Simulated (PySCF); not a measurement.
# C3H7FOSi: core binding energies at several levels of theory, part 4 of 4

PySCF 2.14.0. Atoms count from 0.

### 10 Core holes by ΔSCF: SCAN, non-relativistic

Job settings and geometry (Å):

```
{"job": {"kind": "xps", "x2c": false}, "charge": 0, "multiplicity": 1}
C      1.364407    -0.134416    -0.054260
C      0.239407     0.741737     0.439069
O     -0.325389     0.242546     1.671108
Si    -1.816698    -0.177319     0.992107
C     -1.015206     0.725517    -0.480946
F     -0.844870     0.075872    -1.675574
H      1.801795     0.277665    -0.975595
H      2.146090    -0.194546     0.716265
H      1.008933    -1.152212    -0.270637
H      0.608185     1.767150     0.618665
H     -2.050838    -1.641293     0.825672
H     -2.986128     0.443216     1.679667
H     -1.390288     1.742499    -0.683502
```

Method: delta-SCF UKS SCAN, pcX-2 on the ionised atom, pcseg-1 elsewhere, non-relativistic.

Log:

```text
ground state, core basis on atom 0 (C), 154 functions
  cycle   1  E = -582.80711986  |g| = 7.60e-01
  cycle   2  E = -582.45286098  |g| = 1.52e+00
  cycle   3  E = -582.91260142  |g| = 1.99e-01
  cycle   4  E = -582.91989527  |g| = 8.19e-02
  cycle   5  E = -582.92112771  |g| = 2.22e-02
  cycle   6  E = -582.92120369  |g| = 8.27e-03
  cycle   7  E = -582.92121687  |g| = 1.24e-03
  cycle   8  E = -582.92121878  |g| = 6.46e-04
  cycle   9  E = -582.92121836  |g| = 9.91e-05
  E(ground) = -582.95964376 Eh
hole in C 1s of atom 0
  cycle   1  E = -571.68335964  |g| = 1.50e+00
  cycle   2  E = -571.09250618  |g| = 1.77e+00
  cycle   3  E = -572.18698096  |g| = 3.68e-01
  cycle   4  E = -572.20383950  |g| = 3.05e-01
  cycle   5  E = -572.23892358  |g| = 5.10e-02
  cycle   6  E = -572.23973716  |g| = 1.85e-02
  cycle   7  E = -572.23987941  |g| = 6.87e-03
  cycle   8  E = -572.23990314  |g| = 2.42e-03
  cycle   9  E = -572.23990468  |g| = 1.42e-03
  cycle  10  E = -572.23990637  |g| = 6.26e-04
  cycle  11  E = -572.23990602  |g| = 1.04e-04
  E(ion) = -572.27758780 Eh   <S^2> = 0.7676   hole on atom = 1.000   binding energy = 290.674 eV
ground state, core basis on atom 1 (C), 154 functions
  cycle   1  E = -582.92598511  |g| = 4.42e-02
  cycle   2  E = -582.92596197  |g| = 2.45e-02
  cycle   3  E = -582.92606261  |g| = 1.42e-02
  cycle   4  E = -582.92611074  |g| = 3.40e-03
  cycle   5  E = -582.92611331  |g| = 1.25e-03
  cycle   6  E = -582.92611456  |g| = 1.33e-04
  E(ground) = -582.96430143 Eh
hole in C 1s of atom 1
  cycle   1  E = -571.61628242  |g| = 1.51e+00
  cycle   2  E = -570.36485757  |g| = 2.24e+00
  cycle   3  E = -572.10488894  |g| = 4.65e-01
  cycle   4  E = -572.14533880  |g| = 3.34e-01
  cycle   5  E = -572.18302556  |g| = 7.39e-02
  cycle   6  E = -572.18506993  |g| = 2.28e-02
  cycle   7  E = -572.18524030  |g| = 1.24e-02
  cycle   8  E = -572.18530858  |g| = 4.26e-03
  cycle   9  E = -572.18532325  |g| = 2.51e-03
  cycle  10  E = -572.18532943  |g| = 1.05e-03
  cycle  11  E = -572.18532990  |g| = 2.50e-04
  E(ion) = -572.22244016 Eh   <S^2> = 0.7772   hole on atom = 1.000   binding energy = 292.301 eV
ground state, core basis on atom 2 (O), 154 functions
  cycle   1  E = -582.95275004  |g| = 6.53e-02
  cycle   2  E = -582.95169118  |g| = 8.81e-02
  cycle   3  E = -582.95298947  |g| = 2.70e-02
  cycle   4  E = -582.95310744  |g| = 4.68e-03
  cycle   5  E = -582.95311320  |g| = 1.04e-03
  cycle   6  E = -582.95311321  |g| = 1.80e-04
  E(ground) = -582.98868454 Eh
hole in O 1s of atom 2
  cycle   1  E = -562.37012978  |g| = 2.23e+00
  cycle   2  E = -561.69164253  |g| = 2.33e+00
  cycle   3  E = -563.12029892  |g| = 4.91e-01
  cycle   4  E = -563.17258386  |g| = 2.86e-01
  cycle   5  E = -563.20261977  |g| = 8.35e-02
  cycle   6  E = -563.20454465  |g| = 2.81e-02
  cycle   7  E = -563.20487992  |g| = 6.35e-03
  cycle   8  E = -563.20489722  |g| = 1.86e-03
  cycle   9  E = -563.20489899  |g| = 9.80e-04
  cycle  10  E = -563.20490030  |g| = 2.50e-04
  E(ion) = -563.24153908 Eh   <S^2> = 0.7638   hole on atom = 1.000   binding energy = 537.347 eV
ground state, core basis on atom 3 (Si), 165 functions
  cycle   1  E = -582.96447324  |g| = 8.48e-02
  cycle   2  E = -582.96086216  |g| = 1.61e-01
  cycle   3  E = -582.96568470  |g| = 1.10e-02
  cycle   4  E = -582.96570960  |g| = 4.61e-03
  cycle   5  E = -582.96571114  |g| = 1.28e-03
  cycle   6  E = -582.96571350  |g| = 3.79e-04
  E(ground) = -582.96358847 Eh
hole in Si 1s of atom 3
  cycle   1  E = -514.18022788  |g| = 4.32e+00
  cycle   2  E = -514.04618240  |g| = 2.26e+00
  cycle   3  E = -514.68132448  |g| = 1.03e+00
  cycle   4  E = -515.15105913  |g| = 4.57e-01
  cycle   5  E = -515.20792970  |g| = 2.09e-01
  cycle   6  E = -515.22605802  |g| = 6.39e-02
  cycle   7  E = -515.22738907  |g| = 2.78e-02
  cycle   8  E = -515.22762965  |g| = 9.15e-03
  cycle   9  E = -515.22766432  |g| = 2.82e-03
  cycle  10  E = -515.22766868  |g| = 6.69e-04
  cycle  11  E = -515.22766857  |g| = 2.97e-04
  E(ion) = -515.23215232 Eh   <S^2> = 0.7526   hole on atom = 1.000   binding energy = 1843.066 eV
hole in Si 2p of atom 3
  cycle   1  E = -578.67165255  |g| = 1.23e+00
  cycle   2  E = -578.41662990  |g| = 1.22e+00
  cycle   3  E = -578.89867337  |g| = 4.47e-01
  cycle   4  E = -578.98079282  |g| = 1.64e-01
  cycle   5  E = -578.98801279  |g| = 7.83e-02
  cycle   6  E = -578.99053686  |g| = 2.90e-02
  cycle   7  E = -578.99085472  |g| = 7.13e-03
  cycle   8  E = -578.99086706  |g| = 3.92e-03
  cycle   9  E = -578.99087420  |g| = 8.04e-04
  cycle  10  E = -578.99087371  |g| = 3.36e-04
  E(ion) = -579.00008954 Eh   <S^2> = 0.7527   hole on atom = 1.003   binding energy = 107.852 eV
  2p3/2 = 107.602 eV   2p1/2 = 108.220 eV
ground state, core basis on atom 4 (C), 154 functions
  cycle   1  E = -582.92723289  |g| = 4.71e-02
  cycle   2  E = -582.92715808  |g| = 3.53e-02
  cycle   3  E = -582.92732688  |g| = 2.31e-02
  cycle   4  E = -582.92741788  |g| = 6.26e-03
  cycle   5  E = -582.92742715  |g| = 1.56e-03
  cycle   6  E = -582.92742608  |g| = 3.68e-04
  E(ground) = -582.96554287 Eh
hole in C 1s of atom 4
  cycle   1  E = -571.61175605  |g| = 1.51e+00
  cycle   2  E = -568.23751193  |g| = 2.83e+00
  cycle   3  E = -571.70932479  |g| = 1.08e+00
  cycle   4  E = -572.10507052  |g| = 4.55e-01
  cycle   5  E = -572.17680265  |g| = 1.37e-01
  cycle   6  E = -572.18201420  |g| = 5.49e-02
  cycle   7  E = -572.18309172  |g| = 1.59e-02
  cycle   8  E = -572.18318430  |g| = 6.76e-03
  cycle   9  E = -572.18320936  |g| = 2.38e-03
  cycle  10  E = -572.18321561  |g| = 1.19e-03
  cycle  11  E = -572.18321601  |g| = 4.26e-04
  E(ion) = -572.22119513 Eh   <S^2> = 0.7741   hole on atom = 1.000   binding energy = 292.369 eV
ground state, core basis on atom 5 (F), 154 functions
  cycle   1  E = -582.96240156  |g| = 6.10e-02
  cycle   2  E = -582.96213507  |g| = 5.27e-02
  cycle   3  E = -582.96240227  |g| = 3.11e-02
  cycle   4  E = -582.96253242  |g| = 2.93e-03
  cycle   5  E = -582.96253439  |g| = 8.63e-04
  cycle   6  E = -582.96253415  |g| = 3.21e-04
  E(ground) = -583.00291179 Eh
hole in F 1s of atom 5
  cycle   1  E = -556.63838622  |g| = 2.57e+00
  cycle   2  E = -555.03193002  |g| = 2.66e+00
  cycle   3  E = -556.67924805  |g| = 1.32e+00
  cycle   4  E = -557.47544067  |g| = 4.08e-01
  cycle   5  E = -557.50905930  |g| = 2.36e-01
  cycle   6  E = -557.53033170  |g| = 6.08e-02
  cycle   7  E = -557.53193292  |g| = 6.17e-03
  cycle   8  E = -557.53194696  |g| = 2.92e-03
  cycle   9  E = -557.53195231  |g| = 8.05e-04
  cycle  10  E = -557.53195269  |g| = 2.79e-04
  E(ion) = -557.57779659 Eh   <S^2> = 0.7571   hole on atom = 1.000   binding energy = 691.853 eV
```

Run time: 57 s. Hardware: 1 thread of Arm Neoverse V1, shared host; peak memory 0.59 GiB.

The holes in one table. −ε is the ground-state orbital energy:

```
       hole  stands for                                        environment  ΔSCF (eV; 2p as the shell's mean)  −ε (eV)   ⟨S²⟩
  C1s on C0          C0                                      methyl carbon                             290.67    273.5  0.768
  C1s on C1          C1                                 sp3 CH bonded to O                             292.30    275.4  0.777
  O1s on O2          O2       oxygen bonded to C, Si, in a 4-membered ring                             537.35    516.1  0.764
Si1s on Si3         Si3  silicon bonded to C, O, 2 H, in a 4-membered ring                            1843.07   1789.9  0.753
Si2p on Si3         Si3  silicon bonded to C, O, 2 H, in a 4-membered ring                             107.81     96.9  0.753
  C1s on C4          C4                          sp3 CH bonded to F and Si                             292.37    275.6  0.774
  F1s on F5          F5                          fluorine on an sp3 carbon                             691.85    666.0  0.757
```

With the spin-orbit splitting: Si3 2p3/2 107.60, 2p1/2 108.22 eV. The table gives each 2p level as the mean over the whole 2p shell (two parts 2p3/2, one part 2p1/2), which differs a little from the single hole in the log.

### 11 Results

What follows sums up all 4 parts.

| quantity | value |
| --- | --- |
| point group | C1 |
| rotational constants (main isotopes) | 3.79, 2.99, 1.95 GHz |
| C1s binding energies, SCAN/pcX-2 | C4 292.47, C1 292.40, C0 290.78 eV |
| O1s binding energies, SCAN/pcX-2 | O2 537.73 eV |
| Si1s binding energies, SCAN/pcX-2 | Si3 1847.41 eV |
| Si2p binding energies, SCAN/pcX-2 | Si3 107.76 eV |
| F1s binding energies, SCAN/pcX-2 | F5 692.49 eV |
| C1s binding energies, B3LYP/pcX-2 | C4 292.50, C1 292.42, C0 290.86 eV |
| O1s binding energies, B3LYP/pcX-2 | O2 537.49 eV |
| Si1s binding energies, B3LYP/pcX-2 | Si3 1846.11 eV |
| Si2p binding energies, B3LYP/pcX-2 | Si3 107.78 eV |
| F1s binding energies, B3LYP/pcX-2 | F5 692.18 eV |
| C1s binding energies, PBE0/pcX-2 | C4 292.00, C1 291.92, C0 290.29 eV |
| O1s binding energies, PBE0/pcX-2 | O2 537.03 eV |
| Si1s binding energies, PBE0/pcX-2 | Si3 1845.25 eV |
| Si2p binding energies, PBE0/pcX-2 | Si3 107.43 eV |
| F1s binding energies, PBE0/pcX-2 | F5 691.60 eV |
| C1s binding energies, PBE/pcX-2 | C4 291.53, C1 291.47, C0 289.91 eV |
| O1s binding energies, PBE/pcX-2 | O2 536.76 eV |
| Si1s binding energies, PBE/pcX-2 | Si3 1844.00 eV |
| Si2p binding energies, PBE/pcX-2 | Si3 107.01 eV |
| F1s binding energies, PBE/pcX-2 | F5 691.35 eV |
| C1s binding energies, HF/pcX-2 | C4 292.39, C1 292.28, C0 290.64 eV |
| O1s binding energies, HF/pcX-2 | O2 536.95 eV |
| Si1s binding energies, HF/pcX-2 | Si3 1848.52 eV |
| Si2p binding energies, HF/pcX-2 | Si3 107.39 eV |
| F1s binding energies, HF/pcX-2 | F5 691.58 eV |
| C1s binding energies, SCAN/pcX-1 | C4 292.47, C1 292.41, C0 290.78 eV |
| O1s binding energies, SCAN/pcX-1 | O2 537.85 eV |
| Si1s binding energies, SCAN/pcX-1 | Si3 1847.52 eV |
| Si2p binding energies, SCAN/pcX-1 | Si3 107.99 eV |
| F1s binding energies, SCAN/pcX-1 | F5 692.61 eV |
| C1s binding energies, SCAN/def2-TZVP | C4 292.87, C1 292.80, C0 291.17 eV |
| O1s binding energies, SCAN/def2-TZVP | O2 538.44 eV |
| Si1s binding energies, SCAN/def2-TZVP | Si3 1851.26 eV |
| Si2p binding energies, SCAN/def2-TZVP | Si3 108.01 eV |
| F1s binding energies, SCAN/def2-TZVP | F5 693.21 eV |
| C1s binding energies, SCAN/pcX-2, non-relativistic | C4 292.37, C1 292.30, C0 290.67 eV |
| O1s binding energies, SCAN/pcX-2, non-relativistic | O2 537.35 eV |
| Si1s binding energies, SCAN/pcX-2, non-relativistic | Si3 1843.07 eV |
| Si2p binding energies, SCAN/pcX-2, non-relativistic | Si3 107.81 eV |
| F1s binding energies, SCAN/pcX-2, non-relativistic | F5 691.85 eV |

Single values in the summary come from the first sound run of each kind (SCAN/pcX-2), which need not be the best level. The start of the PBE0/def2-SVP relaxation was shaken at random by about 0.01 Å, so part of the energy gained, and of the first lengths quoted, undoes that. At SCAN/pcX-2: The C1s levels kept as sound span 1.69 eV, from C0 (methyl carbon) up to C4 (sp3 CH bonded to F and Si). At B3LYP/pcX-2: C4 (sp3 CH bonded to F and Si) binds its C1s electron 1.64 eV more tightly than C0 (methyl carbon). At PBE/pcX-2: The C1s levels kept as sound span 1.62 eV, from C0 (methyl carbon) up to C4 (sp3 CH bonded to F and Si). At HF/pcX-2: C4 (sp3 CH bonded to F and Si) binds its C1s electron 1.76 eV more tightly than C0 (methyl carbon). At SCAN/pcX-1: C4 (sp3 CH bonded to F and Si) binds its C1s electron 1.69 eV more tightly than C0 (methyl carbon). At SCAN/def2-TZVP: C4 (sp3 CH bonded to F and Si) binds its C1s electron 1.71 eV more tightly than C0 (methyl carbon). At SCAN/pcX-2, non-relativistic: C4 (sp3 CH bonded to F and Si) binds its C1s electron 1.70 eV more tightly than C0 (methyl carbon).
